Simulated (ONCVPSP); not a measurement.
# An ONCV potential for gold, from input to tests

Do these settings give a usable potential? It is generated, then checked for transferability, scattering, ghosts and hardness.

Program: ONCVPSP 4.0.1.1 (patched build). Reference atom: PBE, scalar-relativistic, spherical and spin-unpolarised. All values are calculated.

**1. Starting point**

The settings as typed:

| Quantity | Value |
| --- | --- |
| element | gold (Au, Z = 79) |
| type | optimised norm-conserving Vanderbilt (ONCV) |
| frozen core | [Kr] 4d10 |
| valence charge | 33 |
| reference configuration | 4f14 5s2 5p6 5d10 6s0.5 (charge +0.5) |
| partial waves | 5s+6s: rc 1.35 bohr, ncon 4, nbas 7, qcut 7.5 1/bohr, 2 projectors; 5p: rc 1.45 bohr, ncon 4, nbas 7, qcut 11.3 1/bohr, 3 projectors, debl 1.5 Ha; 5d: rc 2.00 bohr, ncon 4, nbas 9, qcut 7.7 1/bohr, 2 projectors, debl 0.9 Ha; 4f: rc 0.80 bohr, ncon 3, nbas 8, qcut 21.4 1/bohr, local |
| local potential | the f channel |
| core correction | Teter function, fcfact 5.25, rcfact 1.2 |

The nodes and maxima of the atom's own shells, from an earlier all-electron run, set the scale for the radii.

All-electron outer shells of the reference configuration (PBE, scalar-relativistic, ld1.x):

```
shell  level (eV)  outermost node (bohr)  outermost maximum (bohr)
   4d     -329.97                   0.20                      0.41
   5s     -112.47                   0.48                      0.84
   4f      -85.19                      –                      0.37
   5p      -63.91                   0.52                      0.96
   5d      -10.96                   0.56                      1.21
   6s       -9.38                   1.11                      2.27
   6p       -3.57                   1.32                      3.26
```

**2. Generation**

Au.dat

```
# ATOM AND REFERENCE CONFIGURATION
# atsym  z   nc   nv     iexc    psfile
  Au 79.00    9    5        4      upf
#
#   n    l    f
    1    0    2.00
    2    0    2.00
    2    1    6.00
    3    0    2.00
    3    1    6.00
    3    2   10.00
    4    0    2.00
    4    1    6.00
    4    2   10.00
    4    3   14.00
    5    0    2.00
    5    1    6.00
    5    2   10.00
    6    0    0.50
#
# PSEUDOPOTENTIAL AND OPTIMIZATION
# lmax
    3
#
#   l,   rc,      ep,       ncon, nbas, qcut
    0    1.35    0.00    4    7    7.50
    1    1.45    0.00    4    7   11.30
    2    2.00    0.00    4    9    7.70
    3    0.80    0.00    3    8   21.40
#
# LOCAL POTENTIAL
# lloc, lpopt,  rc(5),   dvloc0
    3    5    0.80    0.00
#
# VANDERBILT-KLEINMAN-BYLANDER PROJECTORs
# l, nproj, debl
    0    2    2.10
    1    3    1.50
    2    2    0.90
    3    0    1.20
#
# MODEL CORE CHARGE
# icmod, fcfact, rcfact
    3    5.25    1.20
#
# LOG DERIVATIVE ANALYSIS
# epsh1, epsh2, depsh
   -6.00    5.00    0.04
#
# OUTPUT GRID
# rlmax, drl
    6.00    0.01
#
# TEST CONFIGURATIONS
# ncnf
    4
# nvcnf
#   n    l    f
    5
    4    3   14.00
    5    0    2.00
    5    1    6.00
    5    2   10.00
    6    0    1.00
#
    5
    4    3   14.00
    5    0    2.00
    5    1    6.00
    5    2   10.00
    6    0    0.00
#
    5
    4    3   14.00
    5    0    2.00
    5    1    6.00
    5    2    9.00
    6    0    0.00
#
    5
    4    3   14.00
    5    0    2.00
    5    1    6.00
    5    2    9.00
    6    0    2.00
#
```

On the command line:

```console
$ oncvpsp.x < Au.dat > Au.out
```

The output, Au.out (without the consistency checks and plot data):

```text
ONCVPSP  (Optimized Norm-Conservinng Vanderbilt PSeudopotential)
scalar-relativistic version 4.0.1.1, modified

#   n    l    f        energy (Ha)
    1    0    2.00    -2.9690762E+03
    2    0    2.00    -5.2397140E+02
    2    1    6.00    -4.5291680E+02
    3    0    2.00    -1.2378432E+02
    3    1    6.00    -1.0317919E+02
    3    2   10.00    -8.1192587E+01
    4    0    2.00    -2.6984642E+01
    4    1    6.00    -2.0229737E+01
    4    2   10.00    -1.2126109E+01
    4    3   14.00    -3.1308100E+00
    5    0    2.00    -4.1330787E+00
    5    1    6.00    -2.3485576E+00
    5    2   10.00    -4.0282954E-01
    6    0    0.50    -3.4454475E-01

Reference configufation results
  iterations    29
  all-electron total energy (Ha)   -1.90117318D+04

Begin loop to  construct optimized pseudo wave functions
and semi-local pseudopoentials for all angular momenta

Calculating optimized projector #   1

 for l=   0

    Fraction of norm inside rc  0.912950
    Optimizing pswf for qcut=   7.50 a_B^-1,  ecut=  28.16 Ha
    Residual kinetic energy error=  5.32D-04 Ha

    Energy error per electron        Cutoff
         Ha          eV             Ha
         0.01000     0.27211       21.51
         0.00100     0.02721       26.63
         0.00010     0.00272       61.19
         0.00001     0.00027       85.31

Calculating optimized projector #   2

 for l=   0

    Fraction of norm inside rc  0.047201
    Optimizing pswf for qcut=   7.50 a_B^-1,  ecut=  28.16 Ha
    Residual kinetic energy error=  2.82D-04 Ha

    Energy error per electron        Cutoff
         Ha          eV             Ha
         0.01000     0.27211       18.17
         0.00100     0.02721       24.95
         0.00010     0.00272       39.74
         0.00001     0.00027       78.05

WARNING wellstate: negative energy specified for n= 6 l=  1
WARNING scattering state with energy  0.25000000
WARNING will be used for the first projector

   Wellstate for l =  1  n =  6
     eigenvalue =   0.2500
     asymptotic potential =   0.7500
     half-point radius =  2.8445

   Wellstate for l =  1  n =  7
     eigenvalue =   1.7500
     asymptotic potential =   2.2500
     half-point radius =  3.2448

Calculating optimized projector #   1

 for l=   1

    Fraction of norm inside rc  0.857039
    Optimizing pswf for qcut=  11.30 a_B^-1,  ecut=  63.79 Ha
    Residual kinetic energy error=  1.63D-07 Ha

    Energy error per electron        Cutoff
         Ha          eV             Ha
         0.01000     0.27211       29.09
         0.00100     0.02721       38.56
         0.00010     0.00272       46.03
         0.00001     0.00027       52.17

Calculating optimized projector #   2

 for l=   1

    Fraction of norm inside rc  0.070593
    Optimizing pswf for qcut=  11.30 a_B^-1,  ecut=  63.79 Ha
    Residual kinetic energy error=  3.30D-08 Ha

    Energy error per electron        Cutoff
         Ha          eV             Ha
         0.01000     0.27211       22.90
         0.00100     0.02721       35.39
         0.00010     0.00272       44.18
         0.00001     0.00027       51.00

Calculating optimized projector #   3

 for l=   1

    Fraction of norm inside rc  0.057254
    Optimizing pswf for qcut=  11.30 a_B^-1,  ecut=  63.79 Ha
    Residual kinetic energy error=  4.87D-08 Ha

    Energy error per electron        Cutoff
         Ha          eV             Ha
         0.01000     0.27211       24.44
         0.00100     0.02721       36.67
         0.00010     0.00272       45.49
         0.00001     0.00027       52.34

   Wellstate for l =  2  n =  6
     eigenvalue =   0.4972
     asymptotic potential =   0.9972
     half-point radius =  4.1771

Calculating optimized projector #   1

 for l=   2

    Fraction of norm inside rc  0.772079
    Optimizing pswf for qcut=   7.70 a_B^-1,  ecut=  29.67 Ha
    Residual kinetic energy error=  2.92D-07 Ha

    Energy error per electron        Cutoff
         Ha          eV             Ha
         0.01000     0.27211       15.53
         0.00100     0.02721       19.74
         0.00010     0.00272       23.17
         0.00001     0.00027       25.92

Calculating optimized projector #   2

 for l=   2

    Fraction of norm inside rc  0.121064
    Optimizing pswf for qcut=   7.70 a_B^-1,  ecut=  29.67 Ha
    Residual kinetic energy error=  1.67D-07 Ha

    Energy error per electron        Cutoff
         Ha          eV             Ha
         0.01000     0.27211       13.73
         0.00100     0.02721       18.48
         0.00010     0.00272       22.23
         0.00001     0.00027       25.39

Calculating optimized projector #   1

 for l=   3

    Fraction of norm inside rc  0.900058
    Optimizing pswf for qcut=  21.38 a_B^-1,  ecut= 228.58 Ha
    Residual kinetic energy error=  1.69D-05 Ha

    Energy error per electron        Cutoff
         Ha          eV             Ha
         0.01000     0.27211      178.57
         0.00100     0.02721      199.09
         0.00010     0.00272      215.12
         0.00001     0.00027      310.90

Construct Vanderbilt / Kleinmman-Bylander projectors

B matrix Hermiticity error, ll=   0
   1   2    6.9713E-04

  Orthonormal projector coefficients  5.4175E+01  2.6508E+00

B matrix Hermiticity error, ll=   1
   1   2    4.7741E-04
   1   3   -6.7945E-04
   2   3    1.0476E-04

  Orthonormal projector coefficients  5.0366E+01  3.2687E+00  8.3738E-01

B matrix Hermiticity error, ll=   2
   1   2    1.0672E-04

  Orthonormal projector coefficients  2.9594E+01  1.3011E+00

Model core correction analysis
  based on d2Exc/dn_idn_j

d2excae - all-electron derivatives

   -3.054311D-02   -1.115888D-02   -7.524920D-03   -2.921316D-03
   -8.562527D-04
   -1.115878D-02   -2.998501D-02   -2.558812D-02   -1.258283D-02
   -1.653864D-03
   -7.524871D-03   -2.558818D-02   -2.486275D-02   -1.552966D-02
   -2.416319D-03
   -2.921311D-03   -1.258290D-02   -1.552970D-02   -1.727423D-02
   -1.089588D-02
   -8.562509D-04   -1.653791D-03   -2.416005D-03   -1.089499D-02
   -2.719318D-02

d2excps - pseudofunction derivatives with no core correction

   -5.648462D-02   -1.799326D-02   -1.000966D-02   -3.173466D-03
   -1.490259D-03
   -1.799329D-02   -2.895220D-02   -2.586021D-02   -1.305112D-02
   -1.627294D-03
   -1.000966D-02   -2.586025D-02   -2.573251D-02   -1.601932D-02
   -2.469528D-03
   -3.173475D-03   -1.305121D-02   -1.601937D-02   -1.750045D-02
   -1.094639D-02
   -1.490274D-03   -1.627231D-03   -2.469216D-03   -1.094549D-02
   -2.718840D-02

rms 2nd derivative error    5.595044E-03

rmatch, rhocmatch    0.5303  125.4570

Teter function model core charge with specified parameters

d2excps - pseudofunction derivatives with core correction

   -3.996336D-02   -1.504087D-02   -9.052883D-03   -2.986958D-03
   -1.187951D-03
   -1.504081D-02   -2.794470D-02   -2.537825D-02   -1.295983D-02
   -1.524208D-03
   -9.052847D-03   -2.537827D-02   -2.550839D-02   -1.598864D-02
   -2.417094D-03
   -2.986960D-03   -1.295990D-02   -1.598869D-02   -1.750503D-02
   -1.093402D-02
   -1.187954D-03   -1.524132D-03   -2.416781D-03   -1.093312D-02
   -2.717854D-02

rms 2nd derivative error    2.273699E-03

Pseudoatom total energy -564.722661

Diagnostic tests using Vanderbilt-Kleinman-Bylander pseudopotentials
  1 or more projectors used as specified by nproj input data

   l    rcore       rmatch      e in        delta e   norm test  slope test

   0   1.3564361   1.3976205  -4.1330787   0.0000024   1.0002815   1.0002787
   0   1.3564361   1.3976205  -0.3445448   0.0000119   1.0000832   1.0000685

   1   1.4573878   1.5016372  -2.3485576  -0.0000017   1.0002253   1.0002411
   1   1.4573878   1.5016372   0.2500000   0.0000419   1.0005007   1.0005007
   1   1.4573878   1.5016372   1.7500000   0.0001010   1.0005111   1.0005111

   2   2.0010968   2.0618544  -0.4028295  -0.0000077   1.0001049   1.0001025
   2   2.0010968   2.0618544   0.4971705  -0.0000169   1.0002855   1.0002855

   3   0.8012666   0.8255948  -3.1308100  -0.0000843   0.9999652   1.0000137

 Testing for bound ghosts
   n   l    E NL Schr. Eq   E Basis Diag.   E Cutoff

       0                      -41.535438    103.30  WARNING - GHOST(-)
   1   0       -4.133076       -4.128352    103.30
   2   0       -0.344533       -0.237725    103.30

       1                      -13.560908    143.01  WARNING - GHOST(-)
   2   1       -2.348559       -2.346979    143.01

   3   2       -0.402837       -0.401167    110.80

 Testing for highly-localized positive-energy ghosts
       l    <radius>/rc     E Basis Diag.   E Cutoff

       0        0.939860        9.663263    103.30  WARNING - GHOST(+)

       2        0.877911        3.443325    110.80  WARNING - GHOST(+)

       2        0.948584        3.520743    110.80  WARNING - GHOST(+)

Test configuration 0

   n   l     f        eae           eps        diff
   1   0  2.0000-2969.07622822
   2   0  2.0000 -523.97139902
   2   1  6.0000 -452.91680360
   3   0  2.0000 -123.78431992
   3   1  6.0000 -103.17919078
   3   2 10.0000  -81.19258655
   4   0  2.0000  -26.98464246
   4   1  6.0000  -20.22973741
   4   2 10.0000  -12.12610851
   4   3 14.0000   -3.13081005   -3.13089436   -8.43D-05
   5   0  2.0000   -4.13307867   -4.13307627    2.40D-06
   5   1  6.0000   -2.34855762   -2.34855935   -1.73D-06
   5   2 10.0000   -0.40282954   -0.40283723   -7.69D-06
   6   0  0.5000   -0.34454475   -0.34453289    1.19D-05

    Total energies and differences
      AE_ref= -1.90117318D+04  AE_tst= -1.90117318D+04  dif=  0.00D+00
      PS_ref= -5.64722661D+02  PS_tst= -5.64722661D+02  dif=  5.68D-13
      PSP excitation error= -5.68D-13

Test configuration 1

   n   l     f        eae           eps        diff
   1   0  2.0000-2968.92589778
   2   0  2.0000 -523.82239757
   2   1  6.0000 -452.76777819
   3   0  2.0000 -123.63495332
   3   1  6.0000 -103.02982059
   3   2 10.0000  -81.04334170
   4   0  2.0000  -26.83501075
   4   1  6.0000  -20.08010982
   4   2 10.0000  -11.97652401
   4   3 14.0000   -2.98117312   -2.97950741    1.67D-03
   5   0  2.0000   -3.98249004   -3.98210040    3.90D-04
   5   1  6.0000   -2.19696170   -2.19687309    8.86D-05
   5   2 10.0000   -0.25273410   -0.25275568   -2.16D-05
   6   0  1.0000   -0.21176012   -0.21172106    3.91D-05

    Total energies and differences
      AE_ref= -1.90117318D+04  AE_tst= -1.90118705D+04  dif= -1.39D-01
      PS_ref= -5.64722661D+02  PS_tst= -5.64861346D+02  dif= -1.39D-01
      PSP excitation error=  4.24D-05

Test configuration 2

   n   l     f        eae           eps        diff
   1   0  2.0000-2969.23845579
   2   0  2.0000 -524.13205489
   2   1  6.0000 -453.07748944
   3   0  2.0000 -123.94533868
   3   1  6.0000 -103.34021348
   3   2 10.0000  -81.35347159
   4   0  2.0000  -27.14592613
   4   1  6.0000  -20.39101133
   4   2 10.0000  -12.28732625
   4   3 14.0000   -3.29206627   -3.29420506   -2.14D-03
   5   0  2.0000   -4.29519845   -4.29566795   -4.70D-04
   5   1  6.0000   -2.51159431   -2.51171690   -1.23D-04
   5   2 10.0000   -0.56330305   -0.56330631   -3.26D-06

    Total energies and differences
      AE_ref= -1.90117318D+04  AE_tst= -1.90115247D+04  dif=  2.07D-01
      PS_ref= -5.64722661D+02  PS_tst= -5.64515450D+02  dif=  2.07D-01
      PSP excitation error= -8.47D-05

Test configuration 3

   n   l     f        eae           eps        diff
   1   0  2.0000-2969.72618425
   2   0  2.0000 -524.62115712
   2   1  6.0000 -453.56656093
   3   0  2.0000 -124.43344283
   3   1  6.0000 -103.82830940
   3   2 10.0000  -81.84179869
   4   0  2.0000  -27.63340372
   4   1  6.0000  -20.87845512
   4   2 10.0000  -12.77477372
   4   3 14.0000   -3.77917787   -3.77929128   -1.13D-04
   5   0  2.0000   -4.77767282   -4.77769718   -2.44D-05
   5   1  6.0000   -2.98759060   -2.98759466   -4.06D-06
   5   2  9.0000   -1.00452237   -1.00451487    7.49D-06

    Total energies and differences
      AE_ref= -1.90117318D+04  AE_tst= -1.90107453D+04  dif=  9.87D-01
      PS_ref= -5.64722661D+02  PS_tst= -5.63735942D+02  dif=  9.87D-01
      PSP excitation error= -1.95D-04

Test configuration 4

   n   l     f        eae           eps        diff
   1   0  2.0000-2969.03513979
   2   0  2.0000 -523.93611474
   2   1  6.0000 -452.88139044
   3   0  2.0000 -123.74750593
   3   1  6.0000 -103.14235929
   3   2 10.0000  -81.15630012
   4   0  2.0000  -26.94680626
   4   1  6.0000  -20.19192958
   4   2 10.0000  -12.08849964
   4   3 14.0000   -3.09291923   -3.08552692    7.39D-03
   5   0  2.0000   -4.08990304   -4.08822421    1.68D-03
   5   1  6.0000   -2.29800824   -2.29764934    3.59D-04
   5   2  9.0000   -0.32888943   -0.32900434   -1.15D-04
   6   0  2.0000   -0.24486425   -0.24475448    1.10D-04

    Total energies and differences
      AE_ref= -1.90117318D+04  AE_tst= -1.90118083D+04  dif= -7.64D-02
      PS_ref= -5.64722661D+02  PS_tst= -5.64799123D+02  dif= -7.65D-02
      PSP excitation error=  3.21D-05
```

Wall time 6.6 s (1 thread of Neoverse-N1, shared host).

The projector energies used in the p channel were -2.349, 0.250, 1.750 Ha; the program set a typed value aside.

All-electron and pseudo partial waves u(r) = r·R(r), from the program's wave files:

```csv
r (bohr),5s AE,5s PS,5d AE,5d PS
0.100,0.2698,0.1032,0.2762,0.0029
0.200,0.0624,0.2268,-0.0333,0.0217
0.300,-0.6615,0.3807,-0.3729,0.0660
0.400,-0.4797,0.5605,-0.3768,0.1393
0.500,0.1388,0.7498,-0.1649,0.2402
0.600,0.7153,0.9256,0.1108,0.3614
0.700,1.0788,1.0633,0.3659,0.4905
0.800,1.2322,1.1430,0.5680,0.6134
0.900,1.2324,1.1539,0.7113,0.7183
1.000,1.1403,1.0976,0.8020,0.7970
1.100,1.0030,0.9884,0.8502,0.8460
1.200,0.8522,0.8497,0.8664,0.8665
1.300,0.7063,0.7061,0.8597,0.8631
1.400,0.5749,0.5748,0.8374,0.8416
1.500,0.4616,0.4614,0.8048,0.8081
1.600,0.3667,0.3666,0.7660,0.7679
1.700,0.2889,0.2888,0.7239,0.7246
1.800,0.2262,0.2261,0.6804,0.6804
1.900,0.1761,0.1761,0.6368,0.6368
2.000,0.1366,0.1365,0.5942,0.5941
2.100,0.1055,0.1055,0.5530,0.5529
2.200,0.0813,0.0813,0.5137,0.5136
2.300,0.0625,0.0625,0.4764,0.4763
2.400,0.0479,0.0479,0.4412,0.4412
2.500,0.0367,0.0367,0.4082,0.4082
2.600,0.0280,0.0280,0.3774,0.3774
```

Densities times 4π (e/bohr³); a dash where the program caps the true core:

```csv
r (bohr),pseudo valence,true core,model core
0.100,3.635,–,609
0.300,179,542.4,321
0.500,154,165.3,81.31
0.700,43.45,21.82,7.353
0.900,24.08,2.314,0.04543
1.100,14.39,0.238,0.01156
1.300,8.015,0.02491,0.0001153
1.500,4.353,0.002681,0.0001967
1.700,2.408,0.0002961,6.329e-05
1.900,1.382,3.353e-05,2.667e-07
2.100,0.8215,3.868e-06,0
2.300,0.5021,4.729e-07,0
2.500,0.3137,7.901e-08,0
```

**3. The configuration tests of the same run**

Energies count from the reference configuration 4f14 5s2 5p6 5d10 6s0.5; the error is all-electron less pseudo.

```tsv
valence configuration	charge	ΔE all-electron (eV)	error AE − PS (meV)
4f14 5s2 5p6 5d10 6s1	0	-3.773	+1.2
4f14 5s2 5p6 5d10 6s0	+1	5.636	-2.3
4f14 5s2 5p6 5d9 6s0	+2	26.845	-5.3
4f14 5s2 5p6 5d9 6s2	0	-2.080	+0.9
```

**4. Does it scatter like the atom?**

Taken from the files of the generation run. The phase is arctan(r·R′/R) of the radial function R, unwrapped, with energies in Ha. A pole is an energy at which the radial function vanishes at the test radius. The pseudo phase is shifted by a multiple of π to meet the all-electron one at the reference energy. Levels narrower than the energy grid can be missing from the poles. The last column is the largest difference on the grid between −0.5 and +0.5 Ha.

| channel | radius (bohr) | reference (Ha) | poles AE | poles PS | window around the reference with phases within 0.05 rad (Ha) | largest difference near zero (rad) |
| --- | --- | --- | --- | --- | --- | --- |
| s | 1.37 | -0.34 | -3.09 | -3.09 | the whole range | 0.000 |
| p | 1.47 | -2.35 | -1.18 | -1.18 | the whole range | 0.000 |
| d | 2.03 | -0.40 | 0.17 | 0.17, 3.44 | below 3.4 | 0.000 |
| f | 0.81 | -3.13 | -1.39 | -1.15 | -4.2 to 0.0 | 0.062 |

Phases (rad) along the scan:

```csv
E (Ha),f AE,f PS,d AE,d PS
-5.96,0.512,0.650,1.399,1.399
-5.40,0.206,0.361,1.388,1.388
-4.84,-0.227,-0.100,1.375,1.375
-4.28,-0.679,-0.626,1.358,1.358
-3.72,-1.017,-1.007,1.336,1.336
-3.16,-1.236,-1.236,1.307,1.307
-2.60,-1.382,-1.378,1.263,1.263
-2.04,-1.484,-1.472,1.187,1.187
-1.48,-1.560,-1.539,1.016,1.016
-0.92,-1.622,-1.590,0.283,0.283
-0.36,-1.674,-1.631,-1.236,-1.236
0.20,-1.720,-1.665,-1.583,-1.583
0.76,-1.762,-1.694,-1.749,-1.749
1.32,-1.804,-1.721,-1.935,-1.935
1.88,-1.845,-1.745,-2.352,-2.353
2.44,-1.888,-1.768,-3.529,-3.533
3.00,-1.934,-1.790,-4.236,-4.241
3.56,-1.984,-1.811,-4.457,-7.580
4.12,-2.041,-1.833,-4.560,-7.699
4.68,-2.107,-1.855,-4.622,-7.762
```

**5. Plane-wave cutoff and ghosts**

Read off the output, the cutoffs (Ha) at which the residual kinetic energy of the hardest occupied pseudo-wave falls to 1 and 0.1 mHa per electron: 199 Ha and 215 Ha.

The program's own ghost test: GHOST(-) flagged for s at -1130.2 eV, p at -369.0 eV; GHOST(+) flagged for s at 263.0 eV, d at 93.7 eV, d at 95.8 eV.

Cutoff (Ha) at which the first wave of each channel reaches a given error (Ha per electron):

```csv
error,s,p,d,f
1.0e-02,21.5,29.1,15.5,178.6
3.2e-03,24.0,34.3,17.8,189.6
1.0e-03,26.6,38.6,19.7,199.1
3.2e-04,36.6,42.6,21.5,207.1
1.0e-04,61.2,46.0,23.2,215.1
3.2e-05,69.2,49.3,24.7,222.6
1.0e-05,85.3,52.2,25.9,310.9
```

**6. Summary of results**

| quantity | value |
| --- | --- |
| cutoffs for 1 and 0.1 mHa per electron, occupied waves | 199 Ha and 215 Ha |
| bound ghosts | s at -1130.24 eV, p at -369.01 eV |
| GHOST(+) flags | s at 263 eV, d at 94 eV, d at 96 eV |
| largest test error (AE − PS) | -5.3 meV, for 4f14 5s2 5p6 5d9 6s0 |
| largest phase difference near zero energy, channels read | 0.062 rad |
| rms error of d²Exc/dn², without and with the model core | 5.60 and 2.27 mHa |
| projector energies reset by the program | p: -2.349, 0.250, 1.750 Ha |

In words: A bound ghost (s, p) makes it unfit for use: electrons can fall into a state that the atom doesn't have. The worst unpolarised test, 4f14 5s2 5p6 5d9 6s0, is off by 5.3 meV on 26.8 eV; by total energies transferability rates as good. Atomic tests can pass in spite of a ghost, since they solve only for the levels asked. It counts as very hard, with 199 Ha needed at the looser tolerance. At the looser tolerance the 4f wave is the slowest; 5p needs 39 Ha. Near zero energy the largest phase difference among the channels read is 0.06 rad, in the f channel. The program also flags highly localised states, GHOST(+) (s, d). These are tests on the free atom; a crystal test is still owed.
